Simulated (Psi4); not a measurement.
**SnH3O (SMILES [OH][SnH2]): U-revPBE/def2-TZVP (core potential)**

Aim: the vertical ionisation energy of SnH3O at U-revPBE/def2-TZVP (core potential), from 2 runs. 

Program for the calculation: Psi4 1.11.

1 further run of the same task is left out (set aside as unsound or not needed).

## Step 1: The structure to begin with

SnH3O has 5 atoms, charge 0, and is taken as a doublet. As SMILES, `[OH][SnH2]`. Geometry: relaxed at PBE0-D4/def2-TZVP. This is one conformer, not always the lowest.

Bond lengths: O1–Sn2 1.976 Å, O1–H3 0.960 Å, Sn2–H4 1.735 Å, Sn2–H5 1.722 Å. Angles: O1–Sn2–H4 106.9°, O1–Sn2–H5 101.9°, Sn2–O1–H3 113.3°, H4–Sn2–H5 111.7°.

## Step 2: The energy at U-revPBE/def2-TZVP (core potential)

File h3osn_ase.py:

```python
import numpy as np
from ase.calculators.psi4 import Psi4
from ase import Atoms

mol = Atoms(['O', 'Sn', 'H', 'H', 'H'], positions=[
    [0.707400, -0.732900, 0.861900],
    [0.104500, 0.308800, -0.705500],
    [0.368600, -1.631300, 0.873200],
    [-1.606800, 0.061300, -0.845900],
    [0.476300, 1.920400, -0.224900],
])
calc = Psi4(atoms=mol, method='revpbe', basis='def2-TZVP', memory='1600MB', num_threads=1, charge=0, multiplicity=2, label='h3osn', reference='uks')
calc.psi4.set_options({'puream': True, 'e_convergence': 1e-09, 'd_convergence': 1e-08, 'scf_type': 'pk', 'dft_radial_points': 99, 'dft_spherical_points': 590, 'maxiter': 200})
mol.calc = calc

print(f'energy: {mol.get_potential_energy():.6f} eV')
```

The run is started by

```
$ python h3osn_ase.py
```

h3osn.dat:

```text
[...]
    !!!  WARNING: ECP capability is in beta. Please check occupations closely.  !!!
[...]
  Running in c1 symmetry.
[...]
  Nuclear repulsion =   73.023538425356065
[...]
  Multiplicity = 2
[...]
  Nalpha       = 17
  Nbeta        = 16
[...]
    Number of basis functions: 99
[...]
 WARNING: Atomic UHF is not converging! Try casting from a smaller basis or call Rob at CCMST.
   -------------------------
[...]
   @UKS iter   1:  -290.92910828437567   -9.71672e-01   1.05305e-02 DIIS/ADIIS
[...]
   @UKS iter  15:  -291.35258529206078   -5.68434e-13   2.81598e-09 DIIS
[...]
   @S^2 Observed:                7.517055801E-01
[...]
    Orbital Energies [Eh]
    ---------------------
    Alpha Occupied:
       1A    -18.754871     2A     -4.897947     3A     -3.280255
       4A     -3.277603     5A     -3.275917     6A     -0.959858
       7A     -0.942441     8A     -0.941700     9A     -0.939055
      10A     -0.938531    11A     -0.870372    12A     -0.474905
      13A     -0.391910    14A     -0.306117    15A     -0.289417
      16A     -0.265693    17A     -0.184195
    Alpha Virtual:
      18A     -0.047225    19A     -0.001359    20A      0.012615
      21A      0.049326    22A      0.074933    23A      0.076420
      24A      0.108635    25A      0.141233    26A      0.166939
[...]
  @UKS Final Energy:  -291.35258529206078
   => Energetics <=
    Nuclear Repulsion Energy =             73.0235384253560653
    One-Electron Energy =                -627.4087003797508260
    Two-Electron Energy =                 290.8020994910810941
    DFT Exchange-Correlation Energy =     -27.7695228287470606
    Empirical Dispersion Energy =           0.0000000000000000
    VV10 Nonlocal Energy =                  0.0000000000000000
    Total Energy =                       -291.3525852920607804
[...]
 Multipole Moments:
 ------------------------------------------------------------------------------------
     Multipole            Electronic (a.u.)      Nuclear  (a.u.)        Total (a.u.)
 ------------------------------------------------------------------------------------
 L = 1.  Multiply by 2.5417464519 to convert [e a0] to [Debye]
 Dipole X            :         -3.5131990            3.2399778           -0.2732213
 Dipole Y            :          8.8329755           -9.0966471           -0.2636716
 Dipole Z            :        -15.6705549           15.1996945           -0.4708604
 Magnitude           :                                                    0.6048819
[...]
```

The script printed:

```text
energy: -7928.107668 eV
```

It took 22 s on 1 thread of AMD EPYC 9R45 (Zen 5), shared host; peak memory 0.76 GiB.

## Step 3: The singlet cation: energy and gradient at revPBE/def2-TZVP (core potential)

File job.json:

```json
{
  "schema_name": "qcschema_input",
  "schema_version": 1,
  "molecule": {
    "schema_name": "qcschema_molecule",
    "schema_version": 2,
    "symbols": ["O", "Sn", "H", "H", "H"],
    "geometry": [1.33679226, -1.38498028, 1.62875495, 0.19747638, 0.58354743, -1.33320178, 0.69655305, -3.08271023, 1.65010885, -3.03641194, 0.11584021, -1.59851933, 0.90007655, 3.62903005, -0.42499941],
    "molecular_charge": 1,
    "molecular_multiplicity": 1,
    "fix_symmetry": "c1",
    "fix_com": true,
    "fix_orientation": true
  },
  "driver": "gradient",
  "model": {
    "method": "revpbe",
    "basis": "def2-TZVP"
  },
  "keywords": {
    "puream": true,
    "e_convergence": 1e-09,
    "d_convergence": 1e-08,
    "scf_type": "pk",
    "dft_radial_points": 99,
    "dft_spherical_points": 590,
    "scf_properties": ["MULLIKEN_CHARGES", "MAYER_INDICES", "LOWDIN_CHARGES"]
  }
}
```

The run is started by

```
$ psi4 --qcschema job.json -n 1 --memory 1600MB
```

stdout (excerpt; [...] marks lines left out):

```text
[...]
    !!!  WARNING: ECP capability is in beta. Please check occupations closely.  !!!
[...]
  Running in c1 symmetry.
[...]
  Nuclear repulsion =   73.023538395332892
[...]
  Multiplicity = 1
[...]
  Nalpha       = 16
  Nbeta        = 16
[...]
    Number of basis functions: 99
[...]
   @RKS iter   1:  -290.73398290419931   -7.27892e-01   9.44196e-03 ADIIS/DIIS
[...]
   @RKS iter  14:  -291.05340847055999   -3.24007e-12   1.18743e-09 DIIS
[...]
  @RKS Final Energy:  -291.05340847055999
   => Energetics <=
    Nuclear Repulsion Energy =             73.0235383953328920
    One-Electron Energy =                -618.7380483865516680
    Two-Electron Energy =                 282.1398788443761987
    DFT Exchange-Correlation Energy =     -27.4787773237174697
    Empirical Dispersion Energy =           0.0000000000000000
    VV10 Nonlocal Energy =                  0.0000000000000000
    Total Energy =                       -291.0534084705599867
[...]
 Multipole Moments:
 ------------------------------------------------------------------------------------
     Multipole            Electronic (a.u.)      Nuclear  (a.u.)        Total (a.u.)
 ------------------------------------------------------------------------------------
 L = 1.  Multiply by 2.5417464519 to convert [e a0] to [Debye]
 Dipole X            :        -13.5964071           13.5990361            0.0026290
 Dipole Y            :         -2.3341294            2.4203613            0.0862319
 Dipole Z            :         14.9984819          -16.6738095           -1.6753275
 Magnitude           :                                                    1.6775474
[...]
  Mulliken Charges: (a.u.)
   Center  Symbol    Alpha    Beta     Spin     Total
       1     O     4.22544  4.22544  0.00000 -0.45089
       2    SN    10.56428 10.56428  0.00000  0.87143
       3     H     0.32487  0.32487  0.00000  0.35027
[...]
  -Total Gradient:
     Atom            X                  Y                   Z
    ------   -----------------  -----------------  -----------------
       1       -0.008838298195    -0.018318808888     0.018913295818
       2        0.018298884146    -0.009713176378    -0.038844260750
       3        0.005952447380     0.019346210388    -0.003954494900
       4       -0.003341252385     0.008763976416     0.013935396242
       5       -0.012067727613    -0.000079671243     0.009950809302
[...]
```

The result, in JSON:

```text
{
 "driver": "gradient",
 "model": {
  "method": "revpbe",
  "basis": "def2-TZVP"
 },
 "success": true,
 "return_result": [-0.008838298194529193, -0.018318808888441895, 0.018913295818337644, 0.01829888414582094, -0.009713176377554353, -0.03884426075049732, 0.005952447379593412, 0.019346210387838125, -0.003954494899829873, -0.003341252385446608, 0.008763976415673991, 0.013935396242191651, -0.012067727613255044, -7.967124279428806e-05, 0.009950809301513604],
 "properties": {
  "calcinfo_nbasis": 99,
  "calcinfo_nmo": 99,
  "calcinfo_nalpha": 16,
  "calcinfo_nbeta": 16,
  "calcinfo_natom": 5,
  "nuclear_repulsion_energy": 73.02353839533289,
  "return_energy": -291.05340847056,
  "return_gradient": [-0.008838298194529193, -0.018318808888441895, 0.018913295818337644, 0.01829888414582094, -0.009713176377554353, -0.03884426075049732, 0.005952447379593412, 0.019346210387838125, -0.003954494899829873, -0.003341252385446608, 0.008763976415673991, 0.013935396242191651, -0.012067727613255044, -7.967124279428806e-05, 0.009950809301513604],
  "scf_one_electron_energy": -618.7380483865517,
  "scf_two_electron_energy": 282.1398788443762,
  "scf_xc_energy": -27.47877732371747,
  "scf_dipole_moment": [0.0026290121892902363, 0.08623186741658184, -1.6753275303863582],
  "scf_total_energy": -291.05340847056,
  "scf_total_gradient": [-0.008838298194529193, -0.018318808888441895, 0.018913295818337644, 0.01829888414582094, -0.009713176377554353, -0.03884426075049732, 0.005952447379593412, 0.019346210387838125, -0.003954494899829873, -0.003341252385446608, 0.008763976415673991, 0.013935396242191651, -0.012067727613255044, -7.967124279428806e-05, 0.009950809301513604],
  "scf_iterations": 14
 }
}
```

Wall time 20 s (1 thread of AMD EPYC 9R45 (Zen 5), shared host); peak memory 0.74 GiB.

## Step 4: Outcome

At U-revPBE/def2-TZVP (core potential):

| quantity | value |
| --- | --- |
| doublet SnH3O: total energy | -291.35259 Eh |
| doublet SnH3O: dipole moment | 1.54 D |
| doublet SnH3O: HOMO energy (highest over α and β) | -5.01 eV |
| doublet SnH3O: LUMO energy (lowest over α and β) | -3.89 eV |
| doublet SnH3O: ⟨S²⟩ | 0.752 |
| singlet cation: total energy | -291.05341 Eh |
| singlet cation: HOMO energy | -13.61 eV |
| singlet cation: LUMO energy | -11.24 eV |
| singlet cation: HOMO–LUMO gap | 2.37 eV |
| singlet cation: largest force on an atom | 2.264 eV/Å |
| vertical ionisation energy (to the singlet cation) | 8.141 eV |

In words: Removing an electron at fixed nuclei costs 8.14 eV (785 kJ/mol). Only the singlet of the ionised species was computed; a triplet could lie lower.
